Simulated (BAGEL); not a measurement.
# HF/def2-SVPD (density fitting with qzvpp-jkfit) run of SiHBrF2 (SMILES F[SiH](F)Br)

Aim: the vertical ionisation energy of SiHBrF2 at HF/def2-SVPD (density fitting with qzvpp-jkfit), from 2 runs. 

The calculation is run with BAGEL 1.2.2.

## 1. Starting point

SiHBrF2: 5 atoms, total charge 0, spin state singlet. SMILES: `F[SiH](F)Br`. Geometry: relaxed at PBE0-D4/def2-TZVP.

Bond lengths: F1–Si2 1.578 Å, Si2–F3 1.578 Å, Si2–Br4 2.183 Å, Si2–H5 1.466 Å. Angles: F1–Si2–F3 107.6°, F1–Si2–Br4 109.1°, F3–Si2–Br4 109.1°, F1–Si2–H5 109.7°, F3–Si2–H5 109.7°, Br4–Si2–H5 111.6°.

## 2. The energy at HF/def2-SVPD (density fitting with qzvpp-jkfit)

Input file calc.json:

```json
{ "bagel": [

{
  "title": "molecule",
  "basis": "def2-svpd.json",
  "df_basis": "qzvpp-jkfit",
  "angstrom": "true",
  "geometry": [
    { "atom": "F", "xyz": [      -0.224900,      -0.396300,       1.531900 ] },
    { "atom": "Si", "xyz": [       0.124200,       0.002500,       0.045800 ] },
    { "atom": "F", "xyz": [       0.210200,       1.576700,      -0.017200 ] },
    { "atom": "Br", "xyz": [      -1.476800,      -0.678900,      -1.271900 ] },
    { "atom": "H", "xyz": [       1.417200,      -0.577700,      -0.330000 ] }
  ]
},

{
  "title": "hf",
  "charge": 0
},

{
  "title": "print",
  "file": "orbitals.molden",
  "orbitals": "true"
}

]}
```

The basis set def2-SVPD is read from a file made from the Basis Set Exchange's data (not shown).

Started as:

```bash
$ BAGEL_NUM_THREADS=1 BAGEL calc.json > calc.out
```

What it wrote:

```text
* using 1 threads per process

  ===============================================================
  ===============================================================

  *** Geometry ***

  { "atom" : "F", "xyz" : [     -0.424999,     -0.748898,      2.894871 ] },
  { "atom" : "Si", "xyz" : [      0.234704,      0.004724,      0.086549 ] },
  { "atom" : "F", "xyz" : [      0.397220,      2.979531,     -0.032503 ] },
  { "atom" : "Br", "xyz" : [     -2.790748,     -1.282935,     -2.403543 ] },
  { "atom" : "H", "xyz" : [      2.678120,     -1.091695,     -0.623610 ] },

  Number of auxiliary basis functions:      566

  Since a DF basis is specified, we compute 2- and 3-index integrals:
    o Being stored without compression. Storage requirement is 0.064 GB

  Number of basis functions:      119
  Number of electrons      :       68

    * METHOD: MOLECULE                             0.40

  *** RHF ***

  === Nuclear Repulsion ===
   343.2334597798

      * DIIS with orbital gradients will be used.

  === RHF iteration (def2-svpd.json) ===
      0      -3060.07899234          0.02045419           0.22
      1      -3060.28236385          0.01527716           0.19
      2      -3060.42957823          0.00110047           0.19
      3      -3060.43093025          0.00025362           0.19
      4      -3060.43099418          0.00008168           0.20
      5      -3060.43100231          0.00002033           0.18
      6      -3060.43100316          0.00000476           0.18
      7      -3060.43100321          0.00000128           0.18
      8      -3060.43100321          0.00000053           0.17
      9      -3060.43100321          0.00000021           0.18
     10      -3060.43100321          0.00000005           0.18
     11      -3060.43100321          0.00000001           0.18
     12      -3060.43100321          0.00000000           0.17
    * SCF iteration converged.

    * Permanent dipole moment:
           (   -0.365775,     0.307094,     0.288273) a.u.

    * METHOD: HF                                   2.93

    * METHOD: PRINT                                0.03

  ===============================================================
```

Run time: 3.6 s. Hardware: 1 thread of Arm Neoverse V1, shared host; peak memory 0.2 GiB.

## 3. The doublet cation, same level

Input file input.json:

```json
{ "bagel": [

{
  "title": "molecule",
  "basis": "def2-svpd.json",
  "df_basis": "qzvpp-jkfit",
  "angstrom": true,
  "geometry": [
    { "atom": "F", "xyz": [      -0.224900,      -0.396300,       1.531900 ] },
    { "atom": "Si", "xyz": [       0.124200,       0.002500,       0.045800 ] },
    { "atom": "F", "xyz": [       0.210200,       1.576700,      -0.017200 ] },
    { "atom": "Br", "xyz": [      -1.476800,      -0.678900,      -1.271900 ] },
    { "atom": "H", "xyz": [       1.417200,      -0.577700,      -0.330000 ] }
  ]
},

{
  "title": "uhf",
  "charge": 1,
  "nopen": 1
},

{
  "title": "print",
  "file": "orbitals.molden",
  "orbitals": true
}

]}
```

The basis set def2-SVPD is read from a file made from the Basis Set Exchange's data (not shown).

Started as:

```bash
$ BAGEL_NUM_THREADS=1 BAGEL input.json > input.out
```

What it wrote:

```text
* using 1 threads per process

  ===============================================================
  ===============================================================

  *** Geometry ***

  { "atom" : "F", "xyz" : [     -0.424999,     -0.748898,      2.894871 ] },
  { "atom" : "Si", "xyz" : [      0.234704,      0.004724,      0.086549 ] },
  { "atom" : "F", "xyz" : [      0.397220,      2.979531,     -0.032503 ] },
  { "atom" : "Br", "xyz" : [     -2.790748,     -1.282935,     -2.403543 ] },
  { "atom" : "H", "xyz" : [      2.678120,     -1.091695,     -0.623610 ] },

  Number of auxiliary basis functions:      566

  Since a DF basis is specified, we compute 2- and 3-index integrals:
    o Being stored without compression. Storage requirement is 0.064 GB

  Number of basis functions:      119
  Number of electrons      :       68

    * METHOD: MOLECULE                             0.40

  *** Open-shell HF ***

  === Nuclear Repulsion ===
   343.2334597798

      * DIIS with orbital gradients will be used.

  === UHF iteration (def2-svpd.json) ===
      0      -3059.58928271          0.04320970           0.37
      1      -3059.82226633          0.03345803           0.37
      2      -3059.93411383          0.02033627           0.35
      3      -3060.01198551          0.00182209           0.38
      4      -3060.01758972          0.00113379           0.38
      5      -3060.02095226          0.00080008           0.37
      6      -3060.02364496          0.00050471           0.36
      7      -3060.02483097          0.00031176           0.35
      8      -3060.02537225          0.00014280           0.35
      9      -3060.02544704          0.00005849           0.35
     10      -3060.02545369          0.00002399           0.39
     11      -3060.02545647          0.00001021           0.37
     12      -3060.02545750          0.00000341           0.35
     13      -3060.02545783          0.00000145           0.38
     14      -3060.02545790          0.00000092           0.38
     15      -3060.02545792          0.00000054           0.36
     16      -3060.02545793          0.00000029           0.36
     17      -3060.02545793          0.00000017           0.36
     18      -3060.02545793          0.00000010           0.35
     19      -3060.02545793          0.00000006           0.35
     20      -3060.02545793          0.00000004           0.35
     21      -3060.02545793          0.00000002           0.35
     22      -3060.02545793          0.00000002           0.35
     23      -3060.02545793          0.00000002           0.35
     24      -3060.02545793          0.00000002           0.36
     25      -3060.02545793          0.00000002           0.35
     26      -3060.02545793          0.00000002           0.36
     27      -3060.02545793          0.00000001           0.36
     28      -3060.02545793          0.00000001           0.37
     29      -3060.02545793          0.00000001           0.41
     30      -3060.02545793          0.00000001           0.38
     31      -3060.02545793          0.00000001           0.38
    * SCF iteration converged.

    * S^2 (UHF) is 0.7579

    * Permanent dipole moment:
           (    0.280748,     0.907037,     1.234049) a.u.

    * METHOD: UHF                                 12.08

    * METHOD: PRINT                                0.04

  ===============================================================
```

It took 13 s on 1 thread of Arm Neoverse V1, shared host; peak memory 0.2 GiB.

## 4. Summary of results

Level: HF/def2-SVPD (density fitting with qzvpp-jkfit).

| quantity | value |
| --- | --- |
| singlet SiHBrF2: total energy | -3060.43100 Eh |
| singlet SiHBrF2: dipole moment | 1.42 D |
| singlet SiHBrF2: HOMO energy | -12.30 eV |
| singlet SiHBrF2: LUMO energy | 2.05 eV |
| singlet SiHBrF2: HOMO–LUMO gap | 14.36 eV |
| doublet cation: total energy | -3060.02546 Eh |
| doublet cation: ⟨S²⟩ | 0.758 |
| vertical ionisation energy (to the doublet cation) | 11.035 eV |

The vertical ionisation energy comes to 11.04 eV (254 kcal/mol). The negative HOMO energy of the first species, 12.30 eV, lies 1.27 eV above that difference.
